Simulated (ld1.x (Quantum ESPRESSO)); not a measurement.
# A TM potential for tellurium, from input to tests

Do these settings give a usable potential? It is generated, then checked for transferability, scattering, ghosts and hardness.

Program: ld1.x (Quantum ESPRESSO) 7.5. Reference atom: PBE, scalar-relativistic, spherical and spin-unpolarised. All values are calculated.

**1. Settings**

The settings as typed:

- element: tellurium (Te, Z = 52)
- type: norm-conserving Troullier–Martins (Kleinman–Bylander form)
- frozen core: [Kr] 4d10
- valence charge: 6
- reference configuration: 5s2 5p3 (charge +1)
- partial waves: 5s (bound): rc 1.40 bohr; 5p (bound): rc 1.80 bohr; 5d channel at 0.35 Ry: rc 1.45 bohr
- local potential: the d channel
- core correction: not asked for

The nodes and maxima of the atom's own shells, from an earlier all-electron run, set the scale for the radii.

All-electron outer shells of the reference configuration (PBE, scalar-relativistic, ld1.x):

| shell | level (eV) | outermost node (bohr) | outermost maximum (bohr) |
| --- | --- | --- | --- |
| 4d | -50.68 | 0.36 | 0.81 |
| 5s | -23.44 | 0.91 | 1.77 |
| 5p | -13.68 | 1.00 | 2.11 |
| 5d | -3.76 | 1.25 | 3.62 |

**2. Generation**

Input file Te.in:

```
 &input
   title='Te', zed=52., rel=1, dft='PBE', iswitch=3,
   config='[Kr] 4d10 5s2 5p3 5d-2',
   nld=3, rlderiv=1.95, eminld=-4.0, emaxld=5.0, deld=0.02
 /
 &inputp
   pseudotype=2, tm=.true., lloc=2,
   nlcc=.false.,
   file_pseudopw='Te.UPF', file_wfcaegen='ae.wfc', file_wfcncgen='nc.wfc', file_beta='beta', file_chi='chi'
 /
3
5S  1  0   2.00   0.00  1.40  1.40  0.0
5P  2  1   3.00   0.00  1.80  1.80  0.0
5D  3  2  -2.00   0.35  1.45  1.45  0.0
 &test
   configts(1)='5s2 5p3'
 /
```

On the command line:

```
ld1.x < Te.in > Te.out
```

Output in Te.out (without the banner and most projector matrices):

```text
     Program LD1 v.7.5
     --------------------------- All-electron run ----------------------------

     Te
     scalar relativistic calculation

     atomic number is 52.00
     dft =PBE   lsd =0 sic =0 latt =0  beta=0.20 tr2=1.0E-14
     Exchange-correlation= PBE
                           (   1   4   3   4   0   0   0)
     mesh =1245 r(mesh) =  99.36066 a.u. xmin = -7.00 dx = 0.01250
     1 Ry =  13.60569312 eV, c = 137.03599908

     n l     nl                  e(Ry)          e(Ha)          e(eV)
     1 0     1S 1( 2.00)     -2325.3839     -1162.6919    -31638.4591
     2 0     2S 1( 2.00)      -357.1633      -178.5816     -4859.4538
     2 1     2P 1( 6.00)      -320.6826      -160.3413     -4363.1094
     3 0     3S 1( 2.00)       -71.6120       -35.8060      -974.3303
     3 1     3P 1( 6.00)       -59.7547       -29.8774      -813.0047
     4 0     4S 1( 2.00)       -12.7477        -6.3738      -173.4413
     4 1     4P 1( 6.00)        -9.0740        -4.5370      -123.4586
     3 2     3D 1(10.00)       -41.8315       -20.9157      -569.1459
     4 2     4D 1(10.00)        -3.7247        -1.8623       -50.6768
     5 0     5S 1( 2.00)        -1.7230        -0.8615       -23.4427
     5 1     5P 1( 3.00)        -1.0056        -0.5028       -13.6825

     final scf error:  4.4E-15 reached in  23 iterations

     Etot =  -13588.254684 Ry,   -6794.127342 Ha, -184877.623306 eV

     Ekin =   14237.474408 Ry,    7118.737204 Ha,  193710.707636 eV
     Encl =  -32837.559561 Ry,  -16418.779781 Ha, -446777.758296 eV
     Eh   =    5362.341150 Ry,    2681.170575 Ha,   72958.368114 eV
     Exc  =    -350.510681 Ry,    -175.255340 Ha,   -4768.940760 eV

     normalization and overlap integrals

     s(1S/1S) =  1.000000  <r> =   0.0278  <r2> =    0.0010  r(max) =   0.0178
     s(2S/2S) =  1.000000  <r> =   0.1198  <r2> =    0.0169  r(max) =   0.1014
     s(2P/2P) =  1.000000  <r> =   0.1048  <r2> =    0.0134  r(max) =   0.0810
     s(3S/3S) =  1.000000  <r> =   0.3221  <r2> =    0.1186  r(max) =   0.2934
     s(3P/3P) =  1.000000  <r> =   0.3202  <r2> =    0.1189  r(max) =   0.2861
     s(4S/4S) =  1.000000  <r> =   0.7646  <r2> =    0.6607  r(max) =   0.7038
     s(4P/4P) =  1.000000  <r> =   0.8210  <r2> =    0.7686  r(max) =   0.7399
     s(3D/3D) =  1.000000  <r> =   0.2968  <r2> =    0.1043  r(max) =   0.2372
     s(4D/4D) =  1.000000  <r> =   0.9704  <r2> =    1.1066  r(max) =   0.8076
     s(5S/5S) =  1.000000  <r> =   2.0317  <r2> =    4.6626  r(max) =   1.7749
     s(5P/5P) =  1.000000  <r> =   2.4821  <r2> =    7.0276  r(max) =   2.1144

     ------------------------ End of All-electron run ------------------------

     --------------------- Generating NC pseudopotential ---------------------

      Generating local pot.: lloc=2, matching radius rcloc =   1.4500

      Wfc   5S  rcut= 1.417  Using Troullier-Martins method

      Wfc   5P  rcut= 1.820  Using Troullier-Martins method

     ------------------- End of pseudopotential generation -------------------

     [... the all-electron block is printed once more ...]


     Computing logarithmic derivative in   1.94941
     Computing logarithmic derivative in   1.94941
     Computing the partial wave expansion
     R is outside the sphere for l=    0 j= 0.00
     R is outside the sphere for l=    1 j= 0.00
       no projector for channel:   2

     ---------------------- Testing the pseudopotential ----------------------

     Te
     scalar relativistic calculation

     atomic number is 52.00   valence charge is  6.00
     dft =PBE   lsd =0 sic =0 latt =0  beta=0.20 tr2=1.0E-14
     mesh =1245 r(mesh) =  99.36066 xmin = -7.00 dx = 0.01250

     n l     nl             e AE (Ry)        e PS (Ry)    De AE-PS (Ry)
     1 0     5S   1( 2.00)       -1.72300       -1.72299       -0.00001
     2 1     5P   1( 3.00)       -1.00564       -1.00564       -0.00000

     eps = 2.8E-15  iter =  6

     Etot =  -13588.254684 Ry,   -6794.127342 Ha, -184877.623306 eV
     Etotps =   -15.406212 Ry,      -7.703106 Ha,    -209.612193 eV

     Ekin =       4.373370 Ry,       2.186685 Ha,      59.502728 eV
     Encl =      -4.525194 Ry,      -2.262597 Ha,     -61.568407 eV
     Ehrt =       9.770025 Ry,       4.885013 Ha,     132.927963 eV
     Ecxc =      -2.843735 Ry,      -1.421867 Ha,     -38.690984 eV
     Epseu=     -22.180678 Ry,     -11.090339 Ha,    -301.783493 eV

     ---------------------- End of pseudopotential test ----------------------
```

Run time: 1.5 s. Hardware: 1 thread of Neoverse-V1, shared host. (Generation and the later configuration tests together.)

All-electron and pseudo partial waves u(r) = r·R(r), from the program's wave files:

```tsv
r (bohr)	5p AE	5p PS	5s AE	5s PS
0.090	-0.1015	0.0027	-0.1728	0.0668
0.180	0.1652	0.0106	0.1747	0.1275
0.270	0.1925	0.0237	0.2481	0.1768
0.360	0.0265	0.0414	0.0247	0.2114
0.450	-0.1645	0.0633	-0.2312	0.2311
0.540	-0.2924	0.0890	-0.3828	0.2389
0.630	-0.3370	0.1178	-0.4069	0.2408
0.720	-0.3099	0.1495	-0.3300	0.2436
0.810	-0.2328	0.1839	-0.1912	0.2536
0.900	-0.1269	0.2210	-0.0246	0.2769
0.990	-0.0087	0.2611	0.1454	0.3187
1.080	0.1106	0.3045	0.3037	0.3823
1.170	0.2236	0.3516	0.4421	0.4664
1.260	0.3261	0.4023	0.5571	0.5607
1.350	0.4162	0.4557	0.6483	0.6484
1.440	0.4931	0.5100	0.7168	0.7168
1.530	0.5570	0.5624	0.7652	0.7652
1.620	0.6087	0.6097	0.7957	0.7957
1.710	0.6490	0.6491	0.8112	0.8112
1.800	0.6790	0.6790	0.8139	0.8139
1.890	0.6999	0.6999	0.8063	0.8063
1.980	0.7126	0.7126	0.7903	0.7903
2.070	0.7182	0.7182	0.7678	0.7678
2.160	0.7177	0.7177	0.7403	0.7403
2.250	0.7119	0.7119	0.7091	0.7091
2.340	0.7017	0.7017	0.6753	0.6753
```

**3. Configuration tests**

Input file Te.test.in:

```
 &input
   title='Te', zed=52., rel=1, dft='PBE', iswitch=2,
   config='[Kr] 4d10 5s2 5p3 5d-2'
 /
 &test
   file_pseudo='Te.UPF', nconf=8,
   configts(1)='5s2 5p3',
   configts(2)='5s2 5p4',
   configts(3)='5s2 5p2',
   configts(4)='5s2 5p1',
   configts(5)='5s2 5p4.3',
   configts(6)='5s1 5p5',
   configts(7)='5s0 5p6',
   configts(8)='5s2 5p0'
 /
```

On the command line:

```
ld1.x < Te.test.in > Te.test.out
```

Te.test.out, the pseudopotential blocks:

```text
     ---------------------- Testing the pseudopotential ----------------------

     Te
     scalar relativistic calculation

     atomic number is 52.00   valence charge is  6.00
     dft =PBE   lsd =0 sic =0 latt =0  beta=0.20 tr2=1.0E-14
     mesh =1245 r(mesh) =  99.36066 xmin = -7.00 dx = 0.01250

     n l     nl             e AE (Ry)        e PS (Ry)    De AE-PS (Ry)
     1 0     5S   1( 2.00)       -1.72300       -1.72299       -0.00001
     2 1     5P   1( 3.00)       -1.00564       -1.00564       -0.00000

     eps = 2.2E-15  iter =  6

     Etot =  -13588.254684 Ry,   -6794.127342 Ha, -184877.623306 eV
     Etotps =   -15.406212 Ry,      -7.703106 Ha,    -209.612192 eV

     Ekin =       4.373370 Ry,       2.186685 Ha,      59.502728 eV
     Encl =      -4.525195 Ry,      -2.262597 Ha,     -61.568412 eV
     Ehrt =       9.770025 Ry,       4.885013 Ha,     132.927962 eV
     Ecxc =      -2.843735 Ry,      -1.421867 Ha,     -38.690984 eV
     Epseu=     -22.180677 Ry,     -11.090339 Ha,    -301.783486 eV

     ---------------------- End of pseudopotential test ----------------------

     ---------------------- Testing the pseudopotential ----------------------

     Te
     [...]
     n l     nl             e AE (Ry)        e PS (Ry)    De AE-PS (Ry)
     1 0     5S   1( 2.00)       -1.11044       -1.11020       -0.00024
     2 1     5P   1( 4.00)       -0.43754       -0.43753       -0.00001

     eps = 6.8E-15  iter = 30

     Etot =  -13588.969734 Ry,   -6794.484867 Ha, -184887.352059 eV
     Etotps =   -16.121400 Ry,      -8.060700 Ha,    -219.342815 eV
     dEtot_ae =      -0.715050 Ry
     dEtot_ps =      -0.715188 Ry,   Delta E=       0.000137 Ry

     [...]
     ---------------------- End of pseudopotential test ----------------------

     ---------------------- Testing the pseudopotential ----------------------

     Te
     [...]
     n l     nl             e AE (Ry)        e PS (Ry)    De AE-PS (Ry)
     1 0     5S   1( 2.00)       -2.40445       -2.40520        0.00076
     2 1     5P   1( 2.00)       -1.63930       -1.63956        0.00027

     eps = 8.1E-15  iter = 22

     Etot =  -13586.937253 Ry,   -6793.468626 Ha, -184859.698745 eV
     Etotps =   -14.088302 Ry,      -7.044151 Ha,    -191.681116 eV
     dEtot_ae =       1.317431 Ry
     dEtot_ps =       1.317910 Ry,   Delta E=      -0.000479 Ry

     [...]
     ---------------------- End of pseudopotential test ----------------------

     ---------------------- Testing the pseudopotential ----------------------

     Te
     [...]
     n l     nl             e AE (Ry)        e PS (Ry)    De AE-PS (Ry)
     1 0     5S   1( 2.00)       -3.13782       -3.13874        0.00093
     2 1     5P   1( 1.00)       -2.32305       -2.32238       -0.00067

     eps = 4.6E-15  iter = 18

     Etot =  -13584.960316 Ry,   -6792.480158 Ha, -184832.801151 eV
     Etotps =   -12.110794 Ry,      -6.055397 Ha,    -164.775746 eV
     dEtot_ae =       3.294368 Ry
     dEtot_ps =       3.295418 Ry,   Delta E=      -0.001050 Ry

     [...]
     ---------------------- End of pseudopotential test ----------------------

     ---------------------- Testing the pseudopotential ----------------------

     Te
     [...]
     n l     nl             e AE (Ry)        e PS (Ry)    De AE-PS (Ry)
     1 0     5S   1( 2.00)       -0.94445       -0.94424       -0.00021
     2 1     5P   1( 4.30)       -0.28375       -0.28380        0.00005

     eps = 8.6E-15  iter = 33

     Etot =  -13589.077671 Ry,   -6794.538835 Ha, -184888.820609 eV
     Etotps =   -16.229373 Ry,      -8.114686 Ha,    -220.811862 eV
     dEtot_ae =      -0.822987 Ry
     dEtot_ps =      -0.823161 Ry,   Delta E=       0.000174 Ry

     [...]
     ---------------------- End of pseudopotential test ----------------------

     ---------------------- Testing the pseudopotential ----------------------

     Te
     [...]
     n l     nl             e AE (Ry)        e PS (Ry)    De AE-PS (Ry)
     1 0     5S   1( 1.00)       -1.16552       -1.16276       -0.00276
     2 1     5P   1( 5.00)       -0.47804       -0.47799       -0.00004

     eps = 8.0E-15  iter = 43

     Etot =  -13588.289507 Ry,   -6794.144754 Ha, -184878.097105 eV
     Etotps =   -15.442390 Ry,      -7.721195 Ha,    -210.104419 eV
     dEtot_ae =      -0.034824 Ry
     dEtot_ps =      -0.036178 Ry,   Delta E=       0.001354 Ry

     [...]
     ---------------------- End of pseudopotential test ----------------------

     ---------------------- Testing the pseudopotential ----------------------

     Te
     [...]
     n l     nl             e AE (Ry)        e PS (Ry)    De AE-PS (Ry)
     1 0     5S   1( 0.00)       -1.21726       -1.20619       -0.01107  !
     2 1     5P   1( 6.00)       -0.51619       -0.51561       -0.00058

     eps = 3.0E-15  iter =  9

     Etot =  -13587.595200 Ry,   -6793.797600 Ha, -184868.650577 eV
     Etotps =   -14.754484 Ry,      -7.377242 Ha,    -200.744981 eV
     dEtot_ae =       0.659483 Ry
     dEtot_ps =       0.651728 Ry,   Delta E=       0.007755 Ry

     [...]
     ---------------------- End of pseudopotential test ----------------------

     ---------------------- Testing the pseudopotential ----------------------

     Te
     [...]
     n l     nl             e AE (Ry)        e PS (Ry)    De AE-PS (Ry)
     1 0     5S   1( 2.00)       -3.91293       -3.90785       -0.00507  !
     2 1     5P   1( 0.00)       -3.04765       -3.03820       -0.00944  !

     eps = 4.6E-15  iter = 30

     Etot =  -13582.278844 Ry,   -6791.139422 Ha, -184796.317860 eV
     Etotps =    -9.432438 Ry,      -4.716219 Ha,    -128.334852 eV
     dEtot_ae =       5.975840 Ry
     dEtot_ps =       5.973774 Ry,   Delta E=       0.002066 Ry

     [...]
     ---------------------- End of pseudopotential test ----------------------
```

Excitation and ionisation energies from 5s2 5p3, with the error of the potential.

```csv
valence configuration,charge,ΔE all-electron (eV),error AE − PS (meV)
5s2 5p4,0,-9.729,+1.9
5s2 5p2,+2,17.925,-6.5
5s2 5p1,+3,44.822,-14
5s2 5p4.3,-0.3,-11.197,+2.4
5s1 5p5,0,-0.474,+18
5s0 5p6,0,8.973,+106
5s2 5p0,+4,81.305,+28
```

**4. Scattering by logarithmic derivatives**

Taken from the files of the generation run. The phase is arctan(r·u′/u) with u = r·R, unwrapped, with energies in Ry. A pole is an energy at which the radial function vanishes at the test radius. The pseudo phase is shifted by a multiple of π to meet the all-electron one at the reference energy. Levels narrower than the energy grid can be missing from the poles. The last column is the largest difference on the grid between −1 and +1 Ry.

| channel | radius (bohr) | reference (Ry) | poles AE | poles PS | window around the reference with phases within 0.05 rad (Ry) | largest difference near zero (rad) |
| --- | --- | --- | --- | --- | --- | --- |
| s | 1.95 | -1.72 | 2.32 | 2.11 | below 4.5 | 0.007 |
| p | 1.95 | -1.01 | 4.35 | 3.57 | below 4.5 | 0.025 |
| d | 1.95 | 0.35 | -3.44 | none | -0.5 to 0.7 | 0.060 |

Phases (rad) along the scan:

```tsv
E (Ry)	d AE	d PS	p AE	p PS
-4.00	0.280	-1.832	1.229	1.220
-3.52	-1.525	-1.846	1.190	1.181
-3.04	-1.696	-1.862	1.139	1.130
-2.56	-1.763	-1.880	1.066	1.058
-2.08	-1.808	-1.902	0.956	0.951
-1.60	-1.849	-1.928	0.778	0.775
-1.12	-1.893	-1.959	0.468	0.468
-0.64	-1.945	-1.998	-0.039	-0.042
-0.16	-2.012	-2.046	-0.588	-0.602
0.32	-2.106	-2.108	-0.953	-0.975
0.80	-2.249	-2.190	-1.161	-1.187
1.28	-2.486	-2.302	-1.287	-1.314
1.76	-2.889	-2.459	-1.370	-1.399
2.24	-3.438	-2.682	-1.429	-1.460
2.72	-3.895	-2.982	-1.473	-1.507
3.20	-4.171	-3.330	-1.508	-1.545
3.68	-4.334	-3.655	-1.537	-1.578
4.16	-4.438	-3.906	-1.562	-1.608
4.64	-4.509	-4.085	-1.584	-1.636
```

**5. Plane-wave convergence, by spherical Bessel functions**

A separate test, outside the generator: the pseudo-atom's Hamiltonian at the reference potential is diagonalised in spherical Bessel functions j_l(qr) that vanish at 20 bohr, with q² up to the cutoff.

All-electron valence levels (Ry): 5s -1.7230, 5p -1.0056. The lowest levels of each channel (Ry) by cutoff; the last column sums, over occupied levels, occupation times the distance from the level at 400 Ry. A positive value at high cutoff is not a bound level.

```tsv
cutoff (Ry)	s #1	s #2	p #1	p #2	d #1	f #1	Σ f·Δε (mRy)
8	-2.1197	-0.3982	-0.9889	-0.2248	-0.2496	-0.0571	843.8
21	-15.9756	-1.3970	-1.0004	-0.2274	-0.2748	-0.0573	667.8
40	-67.5036	-1.7111	-1.0053	-0.2279	-0.2817	-0.0573	24.8
70	-106.9792	-1.7203	-1.0058	-0.2279	-0.2836	-0.0574	5.9
110	-130.1316	-1.7219	-31.6609	-1.0056	-0.2848	-0.0574	2.3
160	-132.7223	-1.7226	-48.6035	-1.0056	-0.2853	-0.0574	0.8
200	-133.1472	-1.7229	-52.6394	-1.0057	-0.2854	-0.0574	0.2
400	-133.3839	-1.7230	-54.9757	-1.0057	-0.2856	-0.0574	0.0
```

The sum stays within 10 mRy from 70 Ry and within 1 mRy from 160 Ry. The sum leaves out empty levels, which can need more. Ghost test: ghost states, bound below the all-electron valence or empty levels of the same l: s at -1814.8 eV, p at -748.0 eV.

**6. Results**

| quantity | value |
| --- | --- |
| cutoffs for 10 and 1 mRy, occupied levels | 70 Ry and 160 Ry |
| bound ghosts | s at -1814.78 eV, p at -747.98 eV |
| largest test error (AE − PS) | +106 meV, for 5s0 5p6 |
| largest phase difference near zero energy, channels read | 0.060 rad |

What this shows: It has a bound ghost (s, p), a state that the atom doesn't have, and that rules the file out. By total energies transferability is poor: the largest error is 106 meV on 9.0 eV, for 5s0 5p6. It counts as of middling hardness, with 70 Ry needed at the looser tolerance. The slowest occupied level is 5s: taken alone it needs 120 Ry to come within 1 mRy, against 35 Ry for 5p. Of the channels read, d scatters worst near zero energy, by up to 0.06 rad. These are tests on the free atom; a crystal test is still owed.
